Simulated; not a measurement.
**F4H2W: molecular dynamics**

The plan is to follow the molecule's vibrations and see whether its bonds hold. The start is relaxed first. Runs: 150 steps of 0.25 fs under a Nosé-Hoover thermostat at 200 K; 150 steps of 0.5 fs at constant energy, with velocities drawn for 2000 K.

All numbers below are computed with an electronic-structure code (RHF/def2-SVP).

**1. The starting structure**

Bond lengths: W1–F2 1.850 Å, W1–F3 1.850 Å, W1–H4 1.720 Å, W1–H5 1.720 Å, W1–F6 1.850 Å, W1–F7 1.850 Å. Angles (14 of 15 angles, heavy atoms first): F2–W1–F3 90.0°, F2–W1–F6 90.0°, F2–W1–F7 180.0°, F3–W1–F6 90.0°, F3–W1–F7 90.0°, F6–W1–F7 90.0°, F2–W1–H4 90.0°, F2–W1–H5 90.0°, F3–W1–H4 90.0°, F3–W1–H5 180.0°, H4–W1–F6 180.0°, H4–W1–F7 90.0°, H5–W1–F6 90.0°, H5–W1–F7 90.0°.

As a file:

```xyz
7

W     0.0000    0.0000    0.0000
F     0.0000    0.0000    1.8500
F     1.8500    0.0000    0.0000
H     0.0000    1.7200    0.0000
H    -1.7200    0.0000    0.0000
F     0.0000   -1.8500    0.0000
F     0.0000    0.0000   -1.8500
```

**2. Preparing the start**

The input, input.yaml:

```yaml
crystal:
  periodic: [false, false, false]
  atoms:
    - { symbol: W, position_ang: [0.0, 0.0, 0.0] }
    - { symbol: F, position_ang: [0.0, 0.0, 1.85] }
    - { symbol: F, position_ang: [1.85, 0.0, 0.0] }
    - { symbol: H, position_ang: [0.0, 1.72, 0.0] }
    - { symbol: H, position_ang: [-1.72, 0.0, 0.0] }
    - { symbol: F, position_ang: [0.0, -1.85, 0.0] }
    - { symbol: F, position_ang: [0.0, 0.0, -1.85] }
basis:
  gaussian: { orbitals: def2-SVP }
hamiltonian:
  xc: hf
relax:
  f_tol: 0.02
  max_steps: 40
```

The run is started by

```
> dft run input.yaml --threads 1 --pin off --max-ram 2048MiB --backend cpu --events-out ev --progress --plain --runs-dir out
```

What it wrote, shortened:

```text
Warning: RAYON_NUM_THREADS=1 ignored (pool sized by the plan → 1); use --threads N
[...]
Functional definition: HF
[...]
1018 factors; integrals over basis functions are off by at most 1.8e-4 eV
[...]
mean field -12653.17616462 eV, -464.9956474189 hartree, gradient 2.0e-5 eV, S^2 0.000000; 0 other end points of the search recorded, 0 dependent functions left out
[...]
reference -12653.17616462 eV, -464.9956474189 hartree; 26, 26 occupied and 72, 72 virtual orbitals, 1018 factors
relax step   1: F+E_penalty+E_count = -12653.17616462 eV  Δ(F+E_penalty+E_count) = +0.000e0 eV  max|allowed force component| = 1.341e0 eV/Å  Δτ_max = 0.0000 Å  (47 SCF iters, accepted)
[...]
relax step   4: F+E_penalty+E_count = -12654.42105326 eV  Δ(F+E_penalty+E_count) = -2.818e-1 eV  max|allowed force component| = 1.222e0 eV/Å  Δτ_max = 0.1965 Å  (42 SCF iters, accepted)
[...]
relax step   7: F+E_penalty+E_count = -12654.68153569 eV  Δ(F+E_penalty+E_count) = -3.221e-2 eV  max|allowed force component| = 3.128e-1 eV/Å  Δτ_max = 0.0751 Å  (44 SCF iters, accepted)
[...]
relax step  10: F+E_penalty+E_count = -12654.70681549 eV  Δ(F+E_penalty+E_count) = -3.592e-3 eV  max|allowed force component| = 6.970e-2 eV/Å  Δτ_max = 0.0130 Å  (44 SCF iters, accepted)
[...]
relax step  11: F+E_penalty+E_count = -12654.70724203 eV  Δ(F+E_penalty+E_count) = -4.265e-4 eV  max|allowed force component| = 6.147e-2 eV/Å  Δτ_max = 0.0207 Å  (46 SCF iters, accepted)
[...]
relax step  12: F+E_penalty+E_count = -12654.70738263 eV  Δ(F+E_penalty+E_count) = -1.406e-4 eV  max|allowed force component| = 1.252e-2 eV/Å  Δτ_max = 0.0058 Å  (46 SCF iters, accepted)
1018 factors; integrals over basis functions are off by at most 9.1e-4 eV
[...]
mean field -12654.70738263 eV, -465.0519186430 hartree, gradient 1.9e-5 eV, S^2 0.000000; 1 other end points of the search recorded, 0 dependent functions left out
[...]
reference -12654.70738263 eV, -465.0519186430 hartree; 26, 26 occupied and 72, 72 virtual orbitals, 1018 factors
Total energy: -12654.70738263 eV, -465.0519186430 hartree
Atom 0 at     0.131438    -0.131438     0.000000 Å, force    -0.012055     0.012055     0.000000 eV/Å
Atom 1 at     0.357968    -0.357968     1.790488 Å, force     0.003814    -0.003814     0.012519 eV/Å
Atom 2 at     1.799172     0.764542    -0.000000 Å, force     0.004537    -0.001641    -0.000000 eV/Å
Atom 3 at    -0.284217     1.467786    -0.000000 Å, force     0.000166     0.001917    -0.000000 eV/Å
Atom 4 at    -1.467786     0.284217    -0.000000 Å, force    -0.001917    -0.000166    -0.000000 eV/Å
Atom 5 at    -0.764542    -1.799172    -0.000000 Å, force     0.001641    -0.004537    -0.000000 eV/Å
Atom 6 at     0.357968    -0.357968    -1.790488 Å, force     0.003814    -0.003814    -0.012519 eV/Å
Dipole moment:    -0.224667     0.224667     0.000000 e Å
```

Run time: 37 s. Hardware: 1 thread of Intel Xeon Platinum 8259CL at 2.50GHz (Skylake/Cascade Lake), shared host; peak memory 0.21 GiB.

Relaxation path:

```tsv
step	energy from step 1 (eV)	largest force component (eV/Å)
1	0.0000	1.3411
2	-0.5931	1.0030
3	-0.9631	1.2854
4	-1.2449	1.2217
5	-1.4068	0.7455
6	-1.4732	0.2548
7	-1.5054	0.3128
8	-1.5202	0.2630
9	-1.5271	0.2027
10	-1.5306	0.0697
11	-1.5311	0.0615
12	-1.5312	0.0125
```

Step 1 is the start.

After: Bond lengths: W1–F2 1.819 Å, W1–F3 1.893 Å, W1–H4 1.652 Å, W1–H5 1.652 Å, W1–F6 1.893 Å, W1–F7 1.819 Å. Angles (14 of 15 angles, heavy atoms first): F2–W1–F3 87.1°, F2–W1–F6 87.1°, F2–W1–F7 159.7°, F3–W1–F6 146.5°, F3–W1–F7 87.1°, F6–W1–F7 87.1°, F2–W1–H4 98.7°, F2–W1–H5 98.7°, F3–W1–H4 76.3°, F3–W1–H5 137.2°, H4–W1–F6 137.2°, H4–W1–F7 98.7°, H5–W1–F6 76.3°, H5–W1–F7 98.7°.

**3. Run 1**

150 steps of 0.25 fs under a Nosé-Hoover thermostat at 200 K, from the relaxed start.

The input, input.yaml:

```yaml
crystal:
  periodic: [false, false, false]
  atoms:
    - { symbol: W, position_ang: [0.131438, -0.131438, 0.0] }
    - { symbol: F, position_ang: [0.357968, -0.357968, 1.790488] }
    - { symbol: F, position_ang: [1.799172, 0.764542, 0.0] }
    - { symbol: H, position_ang: [-0.284217, 1.467786, 0.0] }
    - { symbol: H, position_ang: [-1.467786, 0.284217, 0.0] }
    - { symbol: F, position_ang: [-0.764542, -1.799172, 0.0] }
    - { symbol: F, position_ang: [0.357968, -0.357968, -1.790488] }
basis:
  gaussian: { orbitals: def2-SVP }
hamiltonian:
  xc: hf
md:
  timestep: 0.25
  n_steps: 150
  ensemble: nvt_nose_hoover
  temperature: 200.0
  initial_velocities: maxwell_boltzmann
  seed: 640619
  nose_hoover: { tau: 20.0, chain_length: 1 }
```

The run is started by

```
> dft run input.yaml --threads 1 --pin off --max-ram 2048MiB --backend cpu --events-out ev --progress --plain --runs-dir out
```

What it wrote, shortened:

```text
Warning: RAYON_NUM_THREADS=1 ignored (pool sized by the plan → 1); use --threads N
[...]
Functional definition: HF
[...]
1026 factors; integrals over basis functions are off by at most 2.0e-4 eV
[...]
mean field -12654.70750190 eV, -465.0519230260 hartree, gradient 1.3e-5 eV, S^2 0.000000; 0 other end points of the search recorded, 0 dependent functions left out
[...]
reference -12654.70750190 eV, -465.0519230260 hartree; 26, 26 occupied and 72, 72 virtual orbitals, 1026 factors
md step     0: t =     0.00 fs  T =   200.0 K  F+E_penalty+E_count = -12654.70750190 eV  E_kin = 0.129260 eV  conserved = -12654.57824190 eV  (41 SCF iters)
[...]
md step    18: t =     4.50 fs  T =   147.6 K  F+E_penalty+E_count = -12654.67334297 eV  E_kin = 0.095423 eV  conserved = -12654.57821837 eV  (46 SCF iters)
[...]
md step    36: t =     9.00 fs  T =   100.9 K  F+E_penalty+E_count = -12654.64100024 eV  E_kin = 0.065208 eV  conserved = -12654.57821276 eV  (49 SCF iters)
[...]
md step    54: t =    13.50 fs  T =   114.6 K  F+E_penalty+E_count = -12654.64476523 eV  E_kin = 0.074058 eV  conserved = -12654.57822373 eV  (49 SCF iters)
[...]
md step    72: t =    18.00 fs  T =   147.0 K  F+E_penalty+E_count = -12654.65570081 eV  E_kin = 0.094980 eV  conserved = -12654.57821230 eV  (48 SCF iters)
md step    73: t =    18.25 fs  T =   150.1 K  F+E_penalty+E_count = -12654.65699666 eV  E_kin = 0.097002 eV  conserved = -12654.57821281 eV  (48 SCF iters)
md step    74: t =    18.50 fs  T =   153.4 K  F+E_penalty+E_count = -12654.65841408 eV  E_kin = 0.099170 eV  conserved = -12654.57821362 eV  (48 SCF iters)
```

**4. The output, continued: dynamics from the start**

The log, continued, shortened:

```text
md step    75: t =    18.75 fs  T =   157.0 K  F+E_penalty+E_count = -12654.65994041 eV  E_kin = 0.101470 eV  conserved = -12654.57821469 eV  (48 SCF iters)
[...]
md step    94: t =    23.50 fs  T =   220.3 K  F+E_penalty+E_count = -12654.68183453 eV  E_kin = 0.142355 eV  conserved = -12654.57822679 eV  (49 SCF iters)
[...]
md step   113: t =    28.25 fs  T =   236.8 K  F+E_penalty+E_count = -12654.67104510 eV  E_kin = 0.153013 eV  conserved = -12654.57822016 eV  (48 SCF iters)
[...]
md step   132: t =    33.00 fs  T =   248.9 K  F+E_penalty+E_count = -12654.65983916 eV  E_kin = 0.160894 eV  conserved = -12654.57820407 eV  (48 SCF iters)
[...]
md step   149: t =    37.25 fs  T =   309.7 K  F+E_penalty+E_count = -12654.68378474 eV  E_kin = 0.200152 eV  conserved = -12654.57822611 eV  (45 SCF iters)
[...]
md step   150: t =    37.50 fs  T =   312.0 K  F+E_penalty+E_count = -12654.68454895 eV  E_kin = 0.201665 eV  conserved = -12654.57822573 eV  (67 SCF iters)
Total energy: -12654.68454895 eV, -465.0510795205 hartree
Atom 0 at     0.134426    -0.128492     0.017640 Å, force    -0.022812     0.353574    -1.997721 eV/Å
Atom 1 at     0.291177    -0.411062     1.812863 Å, force     0.123767    -0.297630     0.900516 eV/Å
Atom 2 at     1.780311     0.766633    -0.166137 Å, force    -0.858256    -0.356244     0.518702 eV/Å
Atom 3 at    -0.460444     1.339557     0.531545 Å, force     0.095779    -0.166046    -0.102171 eV/Å
Atom 4 at    -1.286110     0.339987    -0.695032 Å, force     0.024101     0.071886     0.578511 eV/Å
Atom 5 at    -0.764877    -1.780636    -0.006753 Å, force     0.361155     0.664181     0.306919 eV/Å
Atom 6 at     0.414749    -0.350164    -1.801994 Å, force     0.276265    -0.269722    -0.204755 eV/Å
Dipole moment:    -0.219575     0.245436     0.150986 e Å
```

It took 8.1 min on 1 thread of Intel Xeon Platinum 8259CL at 2.50GHz (Skylake/Cascade Lake), shared host; peak memory 0.21 GiB.

**5. What the atoms did**

The trajectory, every 6 steps (energies from step 0):

```tsv
time (fs)	T (K)	potential energy change (meV/atom)	conserved energy change (meV/atom)
0.0	200	0.0	0.00
1.5	192	0.8	0.00
3.0	171	2.7	0.00
4.5	148	4.9	0.00
6.0	127	6.8	0.00
7.5	111	8.4	0.00
9.0	101	9.5	0.00
10.5	99	9.9	0.00
12.0	105	9.6	0.00
13.5	115	9.0	0.00
15.0	124	8.5	0.00
16.5	133	8.1	0.00
18.0	147	7.4	0.00
19.5	169	6.1	0.00
21.0	193	4.7	0.00
22.5	212	3.8	0.00
24.0	223	3.7	0.00
25.5	230	4.0	0.00
27.0	235	4.6	0.00
28.5	237	5.4	0.00
30.0	236	6.4	0.00
31.5	237	7.1	0.01
33.0	249	6.8	0.01
34.5	271	5.6	0.00
36.0	295	4.2	0.00
37.5	312	3.3	0.00
```

time (fs), T (K) and a bar:
```
      0.0        200 ##############
      1.8        189 #############
      3.2        167 ##########
      5.0        140 ######
      6.5        122 ###
      8.2        105 #
      9.8         99 
     11.5        102 
     13.0        111 ##
     14.8        123 ###
     16.2        131 #####
     18.0        147 #######
     19.5        169 ##########
     21.2        196 ##############
     22.8        214 ################
     24.5        226 ##################
     26.0        232 ###################
     27.8        236 ###################
     29.2        236 ###################
     31.0        236 ###################
     32.5        244 ####################
     34.2        267 ########################
     35.8        291 ###########################
     37.5        312 ##############################
```

[end of part 1 of 2]
